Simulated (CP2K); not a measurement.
**C2H4AlN (SMILES N#C[CH2][AlH2]): GFN1-xTB**

Aim: the vertical ionisation energy of C2H4AlN at GFN1-xTB, from 2 runs. 

The results are computed with CP2K 2026.2.

1 further run of the same task is left out (set aside as unsound or not needed).

## Step 1: Starting point

The species is C2H4AlN (8 atoms), meant as a singlet with charge 0. SMILES: `N#C[CH2][AlH2]`. Geometry: a GFN2-xTB relaxation, a rough one for these elements and not checked as a minimum.

Bond lengths: N1–C2 1.150 Å, C2–C3 1.436 Å, C3–Al4 2.017 Å, C3–H5 1.096 Å, C3–H6 1.096 Å, Al4–H7 1.541 Å, Al4–H8 1.542 Å. Angles: N1–C2–C3 175.5°, C2–C3–Al4 87.0°, C2–C3–H5 109.0°, C2–C3–H6 109.1°, Al4–C3–H5 119.6°, Al4–C3–H6 120.1°, C3–Al4–H7 121.4°, C3–Al4–H8 120.9°, H5–C3–H6 108.9°, H7–Al4–H8 117.6°.

## Step 2: A single-point energy at GFN1-xTB

The input, run.inp:

```
&GLOBAL
    PROJECT_NAME run
    RUN_TYPE ENERGY
    PRINT_LEVEL MEDIUM
&END GLOBAL

&FORCE_EVAL
    METHOD QS
    &DFT
        CHARGE 0
        MULTIPLICITY 1
        &QS
            METHOD XTB
            EPS_DEFAULT 1.0E-10
            &XTB
                GFN_TYPE 1
                CHECK_ATOMIC_CHARGES F
            &END XTB
        &END QS
        &POISSON
            PERIODIC NONE
            POISSON_SOLVER ANALYTIC
        &END POISSON
        &SCF
            SCF_GUESS ATOMIC
            EPS_SCF 1.0E-07
            MAX_SCF 100
            &DIAGONALIZATION
                ALGORITHM STANDARD
            &END DIAGONALIZATION
            &MIXING
                METHOD BROYDEN_MIXING
                ALPHA 0.4
                NBUFFER 8
            &END MIXING
        &END SCF
        &PRINT
            &MOMENTS
                PERIODIC F
                REFERENCE COM
                MAX_MOMENT 1
            &END MOMENTS
            &MO ON
                ENERGIES T
                OCCUPATION_NUMBERS T
                NDIGITS 6
                &EACH
                    QS_SCF 0
                &END EACH
                ADD_LAST NUMERIC
            &END MO
            &HIRSHFELD OFF
            &END HIRSHFELD
        &END PRINT
    &END DFT
    &SUBSYS
        &CELL
            ABC [angstrom] 19.2 19.7 19.5
            PERIODIC NONE
        &END CELL
        &COORD
            N      8.390110    11.407130    11.481640
            C      9.262110    11.182020    10.766540
            C     10.288530    10.817520     9.830990
            Al     9.018730     9.406700     9.147690
            H     11.185100    10.515770    10.384580
            H     10.531490    11.685880     9.208340
            H      8.014900     9.710220     8.018360
            H      8.952160     8.014120     9.806100
        &END COORD
    &END SUBSYS
&END FORCE_EVAL
```

Run with:

```
$ OMP_NUM_THREADS=1 cp2k.psmp -i run.inp -o run.out
```

Standard output:

```text
CP2K| version string:                                       CP2K version 2026.2
[...]
 GLOBAL| Method name                                                        CP2K
[...]
 GLOBAL| Run type                                                         ENERGY
[...]
                             - Atoms:                                          8
[...]
                             - Spherical basis functions:                     29
[...]
 Number of electrons:                                                         20
[...]
     1 NoMix/Diag. 0.40E+00    0.0     1.12347033       -10.6444136005 -1.06E+01
[...]
    59 Broy./Diag. 0.40E+00    0.0     0.00000008       -10.8004967328  1.88E-07
  *** SCF run converged in    59 steps ***
[...]
 TB_DIPOLE| Moment [Debye]          1.83259689      -0.87633779      -1.90136105
 TB_DIPOLE| Derivative [a.u.]       0.00000000       0.00000000       0.00000000
[...]
 ENERGY| Total FORCE_EVAL ( QS ) energy [hartree]            -10.800496732761276
[...]
```

It took 1.4 s on 1 thread of Intel Xeon Platinum 8259CL at 2.50GHz (Skylake/Cascade Lake), shared host; peak memory 0.2 GiB.

## Step 3: The doublet cation, same level

The input, mol.inp:

```
&FORCE_EVAL
 METHOD QS
 &DFT
  CHARGE 1
  MULTIPLICITY 2
  LSD T
  &QS
   METHOD XTB
   EPS_DEFAULT 1.0E-10
   &XTB
    GFN_TYPE 1
    CHECK_ATOMIC_CHARGES F
   &END XTB
  &END QS
  &POISSON
   PERIODIC NONE
   POISSON_SOLVER ANALYTIC
  &END POISSON
  &SCF
   SCF_GUESS ATOMIC
   EPS_SCF 1.0E-07
   MAX_SCF 40
   &OT
    MINIMIZER DIIS
    PRECONDITIONER FULL_ALL
   &END OT
   &OUTER_SCF
    EPS_SCF 1.0E-07
    MAX_SCF 8
   &END OUTER_SCF
  &END SCF
  &PRINT
   &MOMENTS
    PERIODIC F
    REFERENCE COM
    MAX_MOMENT 1
   &END MOMENTS
   &MO_CUBES
    NLUMO 5
    NHOMO -1
    WRITE_CUBE F
   &END MO_CUBES
   &HIRSHFELD OFF
   &END HIRSHFELD
  &END PRINT
 &END DFT
 &SUBSYS
  &CELL
   ABC 19.2 19.7 19.5
   PERIODIC NONE
  &END CELL
  &COORD
   N      8.390110    11.407130    11.481640
   C      9.262110    11.182020    10.766540
   C     10.288530    10.817520     9.830990
   Al     9.018730     9.406700     9.147690
   H     11.185100    10.515770    10.384580
   H     10.531490    11.685880     9.208340
   H      8.014900     9.710220     8.018360
   H      8.952160     8.014120     9.806100
  &END COORD
 &END SUBSYS
&END FORCE_EVAL

&GLOBAL
 PROJECT mol
 RUN_TYPE ENERGY
 PRINT_LEVEL MEDIUM
&END GLOBAL
```

Run with:

```
$ OMP_NUM_THREADS=1 cp2k.psmp -i mol.inp > mol.out 2>&1
```

Standard output:

```text
CP2K| version string:                                       CP2K version 2026.2
[...]
 GLOBAL| Method name                                                        CP2K
[...]
 GLOBAL| Run type                                                         ENERGY
[...]
                             - Atoms:                                          8
[...]
                             - Spherical basis functions:                     29
[...]
 Number of electrons:                                                         10
[...]
     1 OT DIIS     0.15E+00    0.0     0.11625613       -10.0261543001 -1.00E+01
[...]
    24 OT DIIS     0.15E+00    0.0     0.00000007       -10.2509090690 -1.79E-12
  *** SCF run converged in    24 steps ***
[...]
 TB_DIPOLE| Moment [Debye]          2.22746698      -1.27324672      -2.56841322
 TB_DIPOLE| Derivative [a.u.]       0.00000000       0.00000000       0.00000000
[...]
 ENERGY| Total FORCE_EVAL ( QS ) energy [hartree]            -10.250909069000471
[...]
```

Wall time 1.9 s (1 thread of Intel Xeon Platinum 8259CL at 2.50GHz (Skylake/Cascade Lake), shared host); peak memory 0.2 GiB.

## Step 4: Outcome

Level: GFN1-xTB.

| quantity | value |
| --- | --- |
| singlet C2H4AlN: total energy | -10.80050 Eh |
| singlet C2H4AlN: dipole moment (from atomic charges alone) | 2.78 D |
| singlet C2H4AlN: HOMO energy | -11.73 eV |
| singlet C2H4AlN: dispersion energy | -5.79 kJ/mol |
| doublet cation: total energy | -10.25091 Eh |
| doublet cation: HOMO energy (highest over α and β) | -18.17 eV |
| doublet cation: dispersion energy | -5.79 kJ/mol |
| vertical ionisation energy (to the doublet cation) | 14.955 eV |

What this shows: The vertical ionisation energy comes to 14.96 eV (1443 kJ/mol). No empirical shift is applied, and without it xTB methods put this difference several eV too high. The dipole (singlet C2H4AlN) comes from point charges on the atoms alone, without atomic dipoles, so it is partial.
